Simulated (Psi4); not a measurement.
# CH4AlO2 (SMILES C[O][Al][OH]), step by step, part 2 of 2

Psi4 1.11. The steps go on from the part before.

## (4) Results

The summary covers parts 1 to 2.

| quantity | value |
| --- | --- |
| run 1, U-wB97X-D/def2-SVP: total energy at the end | -433.14400 Eh |
| run 1, U-wB97X-D/def2-SVP: dipole moment | 1.81 D |
| run 1, U-wB97X-D/def2-SVP: HOMO energy (highest over α and β) | -7.43 eV |
| run 1, U-wB97X-D/def2-SVP: LUMO energy (lowest over α and β) | -1.32 eV |
| run 1, U-wB97X-D/def2-SVP: dispersion energy | -4.32 kJ/mol |
| run 1, U-wB97X-D/def2-SVP: ⟨S²⟩ | 0.752 |
| run 2, U-wB97X-D/def2-SVP: lowest harmonic wavenumber | 90i cm⁻¹ (imaginary) |
| run 2, U-wB97X-D/def2-SVP: highest harmonic wavenumber | 4003 cm⁻¹ |

In words: The optimisation (run 1, U-wB97X-D/def2-SVP) took 10 steps and changed the energy by -0.014 eV. 1 mode is imaginary (lowest 90i cm⁻¹): a first-order saddle point, unless the integration grid spoils the Hessian.

Of two timed runs behind this (inputs of 8 atoms), the shorter took 63 s of wall time and the longer 5.4 min, on one thread of Intel Xeon 6975P-C (Granite Rapids). Launch command of the longer: `psi4 -i job.in -o job.out -n 1`. The hosts were shared with other jobs.
